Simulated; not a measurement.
**One shape, several levels: RbLi (SMILES [Li][Rb])**

Wanted: a comparison of 6 runs (CAM-B3LYP/STO-3G, HSE06/STO-3G, CCSDT/STO-3G, CCSDTQ/STO-3G, CCSD/STO-3G, CCSD(T)/STO-3G) of RbLi. 

Program for the calculation: unnamed code.

1 further run of the same task is left out (set aside as unsound or not needed).

## (1) The structure to begin with

The species is RbLi (2 atoms), meant as a singlet with charge 0. SMILES: `[Li][Rb]`. The Rb2–Li1 distance was set to 4.726 Å, away from the relaxed value.

Bond lengths: Li1–Rb2 4.726 Å.

## (2) The energy at CAM-B3LYP/STO-3G (run 1)

Contents of job.yaml:

```yaml
crystal:
  periodic: [false, false, false]
  atoms:
    - symbol: Li
      position_ang: [0.000000, 0.000000, -1.575230]
    - symbol: Rb
      position_ang: [0.000000, 0.000000, 3.150370]
basis:
  gaussian: {orbitals: STO-3G}
hamiltonian: {xc: {name: CAM-B3LYP}}
accuracy: high
```

Started as:

```console
$ dft run job.yaml --threads 1 --pin off --max-ram 2610MiB --events-out events.jsonl --progress --plain --runs-dir runs
```

Log:

```text
Warning: RAYON_NUM_THREADS=1 ignored (pool sized by the plan → 1); use --threads N
Functional definition: CAM-B3LYP
  name "CAM-B3LYP"
  parameter alpha = 0.19
  parameter beta = 0.46
  parameter omega = 0.33/bohr
  parameter ac = 0.81
  exchange = (1 - alpha - beta)*b88_x + beta*b88_x_sr(omega) + alpha*exact_x + beta*exact_x_lr(omega)
  correlation = (1 - ac)*vwn5_c + ac*lyp_c
356 factors; integrals over basis functions are off by at most 6.4e-9 eV
145 factors; integrals over basis functions are off by at most 6.8e-10 eV
mean field evaluation 1: about -79362.5666 eV, gradient 8.3e0 eV
mean field evaluation 2: about -79363.1466 eV, gradient 4.9e0 eV
mean field evaluation 4: about -79363.2484 eV, gradient 3.3e-1 eV
mean field evaluation 8: about -79363.2738 eV, gradient 2.9e-2 eV
mean field evaluation 16: about -79363.2738 eV, gradient 3.9e-7 eV
mean field -79363.27379851 eV, -2916.5465177361 hartree, gradient 1.8e-8 eV, S^2 0.000000; 0 other end points of the search recorded, 0 dependent functions left out
reference -79363.27381352 eV, -2916.5465182878 hartree; 20, 20 occupied and 7, 7 virtual orbitals, 356 factors
Total energy: -79363.27381352 eV, -2916.5465182878 hartree
```

It took 2.5 s on 1 thread of Arm Neoverse V2, shared host; peak memory 0.12 GiB.

## (3) The energy at HSE06/STO-3G (run 2)

Contents of input.yaml:

```yaml
crystal:
  periodic: [false, false, false]
  atoms:
    - {symbol: Li, position_ang: [0.000000, 0.000000, -1.575230]}
    - {symbol: Rb, position_ang: [0.000000, 0.000000, 3.150370]}
basis:
  gaussian:
    orbitals: STO-3G
accuracy: high
hamiltonian:
  xc: hse06
```

Started as:

```console
$ dft run input.yaml --threads 1 --pin off --max-ram 2610MiB --events-out events.jsonl --progress --plain --runs-dir runs
```

Log:

```text
Warning: RAYON_NUM_THREADS=1 ignored (pool sized by the plan → 1); use --threads N
Functional definition: HSE06
  name "HSE06"
  parameter a = 0.25
  parameter omega = 0.11/bohr
  exchange = pbe_x - a*pbe_x_sr(omega) + a*exact_x_sr(omega)
  correlation = pbe_c
356 factors; integrals over basis functions are off by at most 6.4e-9 eV
68 factors; integrals over basis functions are off by at most 9.6e-10 eV
mean field evaluation 1: about -79353.1113 eV, gradient 8.7e0 eV
mean field evaluation 2: about -79344.3013 eV, gradient 2.2e1 eV
mean field evaluation 4: about -79353.9532 eV, gradient 1.0e0 eV
mean field evaluation 8: about -79353.9853 eV, gradient 4.6e-1 eV
mean field evaluation 16: about -79353.9897 eV, gradient 3.4e-6 eV
mean field -79353.98971078 eV, -2916.2053338051 hartree, gradient 3.7e-8 eV, S^2 0.000000; 0 other end points of the search recorded, 0 dependent functions left out
reference -79353.98971342 eV, -2916.2053339019 hartree; 20, 20 occupied and 7, 7 virtual orbitals, 356 factors
Total energy: -79353.98971342 eV, -2916.2053339019 hartree
```

Wall time 2.8 s (1 thread of Arm Neoverse V2, shared host); peak memory 0.12 GiB.

Run 3 isn't shown in full; the table further down has it.

## (4) A single-point energy at CCSDTQ/STO-3G (run 4)

Contents of input.yaml:

```yaml
crystal:
  periodic: [false, false, false]
  atoms:
    - symbol: Li
      position_ang: [0.000000, 0.000000, -1.575230]
    - symbol: Rb
      position_ang: [0.000000, 0.000000, 3.150370]
basis:
  gaussian: {orbitals: STO-3G}
magnetization: {spin_polarized: false, initial_magnetization: 0}
accuracy: high
scf: {omitted_lower_state_checks: [cluster_reference, increment]}
correlation: {method: ccsdtq, frozen_orbitals: {Li: 0, Rb: 14}}
```

Started as:

```console
$ dft run input.yaml --threads 1 --pin off --max-ram 2610MiB --events-out events.jsonl --progress --plain --runs-dir runs
```

Log (excerpt; [...] marks lines left out):

```text
Warning: RAYON_NUM_THREADS=1 ignored (pool sized by the plan → 1); use --threads N
Functional definition: HF
  name "HF"
[...]
356 factors; integrals over basis functions are off by at most 6.4e-9 eV
[...]
mean field -79320.81241888 eV, -2914.9860908162 hartree, gradient 1.7e-8 eV, S^2 0.000000; 0 other end points of the search recorded, 0 dependent functions left out; unrestricted orbitals would lower it
14 core orbitals not correlated: weight in the atoms' cores, before any rotation towards them, 1.000 or more for the frozen orbitals, at most 0.000 for the correlated occupied ones
reference -79320.81241888 eV, -2914.9860908162 hartree; 6, 6 occupied and 7, 7 virtual orbitals, 356 factors
second order -0.89874790 eV of doubles, -0.00000000 eV of singles
cycle   1  -1.18290960 eV  change   -2.8e-1 eV  update   9.1e-2
[...]
cycle  23  -1.47715862 eV  change  -1.6e-10 eV  update  6.0e-10
Total energy: -79322.28957750 eV, -2915.0403753942 hartree
Checks for a lower state left out: cluster_reference, increment
```

It took 5.7 s on 1 thread of Arm Neoverse V2, shared host; peak memory 0.24 GiB.

Run 5 isn't shown in full; the table further down has it.

## (5) The energy at CCSD(T)/STO-3G (run 6)

Contents of job.yaml:

```yaml
crystal:
  periodic: [false, false, false]
  atoms:
    - {symbol: Li, position_ang: [0.000000, 0.000000, -1.575230]}
    - {symbol: Rb, position_ang: [0.000000, 0.000000, 3.150370]}
basis:
  gaussian: {orbitals: STO-3G}
correlation: {method: ccsd_t, frozen_orbitals: {Li: 0, Rb: 14}}
accuracy: high
scf: {omitted_lower_state_checks: [cluster_reference, increment]}
```

Started as:

```console
$ dft run job.yaml --threads 1 --pin off --max-ram 2610MiB --events-out events.jsonl --progress --plain --runs-dir runs
```

Log (excerpt; [...] marks lines left out):

```text
Warning: RAYON_NUM_THREADS=1 ignored (pool sized by the plan → 1); use --threads N
[... 2 set-up lines as earlier in the session ...]
[...]
356 factors; integrals over basis functions are off by at most 6.4e-9 eV
[...]
mean field -79320.81241888 eV, -2914.9860908162 hartree, gradient 1.7e-8 eV, S^2 0.000000; 0 other end points of the search recorded, 0 dependent functions left out; unrestricted orbitals would lower it
14 core orbitals not correlated: weight in the atoms' cores, before any rotation towards them, 1.000 or more for the frozen orbitals, at most 0.000 for the correlated occupied ones
reference -79320.81241888 eV, -2914.9860908162 hartree; 6, 6 occupied and 7, 7 virtual orbitals, 356 factors
second order -0.89874790 eV of doubles, -0.00000000 eV of singles
cycle   1  -1.18290963 eV  change   -2.8e-1 eV  update   9.1e-2
[...]
cycle  23  -1.46896463 eV  change   -1.2e-9 eV  update   1.5e-9
perturbative correction -0.00777712 eV, -0.0002858039 hartree
Total energy: -79322.28916063 eV, -2915.0403600744 hartree
Checks for a lower state left out: cluster_reference, increment
```

It took 0.26 s on 1 thread of Arm Neoverse V2, shared host.

## (6) The series

```tsv
run	level	frozen core orbitals	energy (Eh)	wall time
1	CAM-B3LYP/STO-3G	–	-2916.546518	2.5 s
2	HSE06/STO-3G	–	-2916.205334	2.8 s
3	CCSDT/STO-3G	14	-2915.040403	0.44 s
4	CCSDTQ/STO-3G	14	-2915.040375	5.7 s
5	CCSD/STO-3G	14	-2915.040074	0.26 s
6	CCSD(T)/STO-3G	14	-2915.040360	0.26 s
```

## (7) Summary of results

| quantity | value |
| --- | --- |
| run 6: total energy | -2915.04036 Eh |
| run 6: correlation energy (14 core orbitals frozen) | -54.3 mEh |
| run 6: (T) correction | -0.29 mEh |
| run 6: T1 diagnostic | 0.020 |

What this shows: Totals of different functionals can't be ranked against each other. In runs 3, 4, 5, 6 the log says that unrestricted orbitals would lower the reference, so the values rest on an unstable closed-shell determinant (other closed-shell runs at this shape may share the fault). In runs 1, 2, 3, 4, 5, 6 the basis is minimal, so the values are rough. In runs 1, 2, 3, 4, 5, 6 relativity is left out where basis or elements ask for it. All runs together took 12 s, the longest 5.7 s.
